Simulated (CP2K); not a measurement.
# GFN0-xTB run of BIClF (SMILES FB(Cl)I)

Aim: the energy difference between two shapes of BIClF at GFN0-xTB, from 2 runs. 

The results are computed with CP2K 2026.2.

1 further run of the same task is left out (it didn't finish).

### Step 1. Starting point

BIClF has 4 atoms, charge 0, and is taken as a singlet. SMILES: `FB(Cl)I`. Geometry: relaxed at GFN2-xTB.

Bond lengths: F1–B2 1.315 Å, B2–Cl3 1.702 Å, B2–I4 2.105 Å. Angles: F1–B2–Cl3 118.8°, F1–B2–I4 117.6°, Cl3–B2–I4 123.6°.

### Step 2. Energy and forces at GFN0-xTB

gas.inp

```
&GLOBAL
    PROJECT gas
    RUN_TYPE ENERGY_FORCE
    PRINT_LEVEL MEDIUM
&END GLOBAL

&FORCE_EVAL
    METHOD QS
    &DFT
        CHARGE 0
        MULTIPLICITY 1
        &QS
            METHOD XTB
            EPS_DEFAULT 1.0E-10
            &XTB
                GFN_TYPE 0
                CHECK_ATOMIC_CHARGES F
            &END XTB
        &END QS
        &POISSON
            PERIODIC NONE
            POISSON_SOLVER ANALYTIC
        &END POISSON
        &SCF
            SCF_GUESS ATOMIC
            EPS_SCF 1.0E-07
            MAX_SCF 150
            ADDED_MOS 2
            &DIAGONALIZATION
                ALGORITHM STANDARD
            &END DIAGONALIZATION
            &MIXING
                METHOD DIRECT_P_MIXING
                ALPHA 0.4
            &END MIXING
            &SMEAR ON
                METHOD FERMI_DIRAC
                ELECTRONIC_TEMPERATURE [K] 300
            &END SMEAR
        &END SCF
        &PRINT
            &MOMENTS
                PERIODIC F
                REFERENCE COM
                MAX_MOMENT 1
            &END MOMENTS
            &MO ON
                ENERGIES T
                OCCUPATION_NUMBERS T
                NDIGITS 6
                &EACH
                    QS_SCF 0
                &END EACH
                ADD_LAST NUMERIC
            &END MO
            &HIRSHFELD OFF
            &END HIRSHFELD
        &END PRINT
    &END DFT
    &SUBSYS
        &CELL
            ABC [angstrom] 13.1 14.8 14.9
            PERIODIC NONE
        &END CELL
        &COORD
            F     -0.084910    -1.390090    -0.356950
            B      0.016880    -0.143570     0.047700
            Cl     0.588650     0.162970     1.621640
            I     -0.520620     1.370680    -1.312380
        &END COORD
        &TOPOLOGY
            &CENTER_COORDINATES
            &END CENTER_COORDINATES
        &END TOPOLOGY
    &END SUBSYS
    &PRINT
        &FORCES ON
        &END FORCES
    &END PRINT
&END FORCE_EVAL
```

Command:

```sh
OMP_NUM_THREADS=1 cp2k.psmp -i gas.inp -o gas.out
```

The program printed:

```text
CP2K| version string:                                       CP2K version 2026.2
[...]
 GLOBAL| Method name                                                        CP2K
[...]
 GLOBAL| Run type                                                   ENERGY_FORCE
[...]
                             - Atoms:                                          4
[...]
                             - Spherical basis functions:                     26
[...]
 Number of electrons:                                                         24
[...]
  Fermi energy:                                                -0.26815568294825
[...]
 TB_DIPOLE| Moment [Debye]          0.31295169      -1.65415042       0.81390399
 TB_DIPOLE| Derivative [a.u.]       0.00000000       0.00000000       0.00000000
[...]
 ENERGY| Total FORCE_EVAL ( QS ) energy [hartree]            -13.079769184493015
 FORCES| Atomic forces [hartree/bohr]
 FORCES|   Atom     x               y               z               |f|
 FORCES|      1 -2.94648006E-03 -3.56059313E-02 -1.09640961E-02   3.73721218E-02
 FORCES|      2  8.30750315E-03  1.34665416E-02  2.30378757E-02   2.79482748E-02
 FORCES|      3  1.72416988E-03  1.57600416E-03  5.35196161E-03   5.83952429E-03
 FORCES|      4 -7.08519296E-03  2.05633856E-02 -1.74257412E-02   2.78695038E-02
 FORCES| Sum     1.90819582E-17  4.51028104E-17  6.24500451E-17
 FORCES| Total atomic force                                       7.93624141E-17
[...]
```

Wall time 0.89 s (1 thread of Intel Xeon 6975P-C (Granite Rapids), shared host); peak memory 0.19 GiB.

### Step 3. The distorted shape

run.inp

```
&FORCE_EVAL
 METHOD Quickstep
 &DFT
  &QS
   METHOD XTB
   EPS_DEFAULT 1.0E-10
   &XTB
    GFN_TYPE 0
    CHECK_ATOMIC_CHARGES F
   &END
  &END
  ! isolated system
  &POISSON
   PERIODIC NONE
   POISSON_SOLVER ANALYTIC
  &END
  &SCF
   SCF_GUESS ATOMIC
   EPS_SCF 1.0E-07
   MAX_SCF 150
   ADDED_MOS 2
   &DIAGONALIZATION
    ALGORITHM STANDARD
   &END
   &MIXING
    METHOD DIRECT_P_MIXING
    ALPHA 0.4
   &END
   &SMEAR ON
    METHOD FERMI_DIRAC
    ELECTRONIC_TEMPERATURE [K] 300
   &END
  &END
  &PRINT
   &MOMENTS
    PERIODIC F
    REFERENCE COM
    MAX_MOMENT 1
   &END
   &MO ON
    ENERGIES T
    OCCUPATION_NUMBERS T
    NDIGITS 6
    &EACH
     QS_SCF 0
    &END
    ADD_LAST NUMERIC
   &END
   &HIRSHFELD OFF
   &END
  &END
 &END
 &SUBSYS
  ! box in angstrom
  &CELL
   ABC 13 14.7 14.9
   PERIODIC NONE
  &END
  &COORD
   F     -0.063139    -1.348416    -0.375153
   B     -0.072046    -0.226440     0.042651
   Cl     0.516776     0.132755     1.655686
   I     -0.524090     1.342266    -1.252493
  &END
  &TOPOLOGY
   &CENTER_COORDINATES
   &END
  &END
 &END
 &PRINT
  &FORCES ON
  &END
 &END
&END

&GLOBAL
 PROJECT_NAME run
 RUN_TYPE ENERGY_FORCE
 PRINT_LEVEL MEDIUM
&END
```

Command:

```sh
OMP_NUM_THREADS=1 cp2k.psmp run.inp > run.out
```

The program printed:

```text
CP2K| version string:                                       CP2K version 2026.2
[...]
 GLOBAL| Method name                                                        CP2K
[...]
 GLOBAL| Run type                                                   ENERGY_FORCE
[...]
                             - Atoms:                                          4
[...]
                             - Spherical basis functions:                     26
[...]
 Number of electrons:                                                         24
[...]
  Fermi energy:                                                -0.25921306799017
[...]
 TB_DIPOLE| Moment [Debye]         -0.21275688      -3.11627678      -0.06655833
 TB_DIPOLE| Derivative [a.u.]       0.00000000       0.00000000       0.00000000
[...]
 ENERGY| Total FORCE_EVAL ( QS ) energy [hartree]            -13.059079204935321
 FORCES| Atomic forces [hartree/bohr]
 FORCES|   Atom     x               y               z               |f|
 FORCES|      1 -8.72124132E-04 -1.45762822E-01 -4.89395576E-02   1.53761637E-01
 FORCES|      2  1.31270189E-02  1.11632929E-01  7.10623402E-02   1.32981524E-01
 FORCES|      3 -9.70319829E-04 -3.32117201E-04  3.69865104E-03   3.83820817E-03
 FORCES|      4 -1.12845749E-02  3.44620097E-02 -2.58214337E-02   4.45164934E-02
 FORCES| Sum     6.93889390E-18 -2.28983499E-16  6.93889390E-18
 FORCES| Total atomic force                                       2.29193672E-16
[...]
```

It took 0.87 s on 1 thread of Intel Xeon 6975P-C (Granite Rapids), shared host; peak memory 0.19 GiB.

### Step 4. Outcome

Level: GFN0-xTB.

| quantity | value |
| --- | --- |
| first shape: total energy | -13.07977 Eh |
| first shape: dipole moment (from atomic charges alone) | 1.87 D |
| first shape: HOMO energy | -11.55 eV |
| first shape: LUMO energy | -6.40 eV |
| first shape: HOMO–LUMO gap | 5.15 eV |
| first shape: dispersion energy | -2.53 kJ/mol |
| first shape: largest force on an atom | 1.922 eV/Å |
| distorted shape: total energy | -13.05908 Eh |
| distorted shape: dipole moment (from atomic charges alone) | 3.12 D |
| distorted shape: HOMO energy | -11.53 eV |
| distorted shape: LUMO energy | -6.16 eV |
| distorted shape: HOMO–LUMO gap | 5.37 eV |
| distorted shape: dispersion energy | -2.53 kJ/mol |
| distorted shape: largest force on an atom | 7.907 eV/Å |
| energy change with the atoms displaced | 0.563 eV |

What this shows: With the atoms displaced the energy rises by 0.56 eV (13.0 kcal/mol). The first shape isn't relaxed at this level, so the change isn't measured from a minimum. The largest force (first shape) is 1.92 eV/Å: the shape isn't a stationary point for this species at this level. The dipole (first shape) comes from point charges on the atoms alone, without atomic dipoles, so it is partial. The dipole (distorted shape) comes from point charges on the atoms alone, without atomic dipoles, so it is partial.
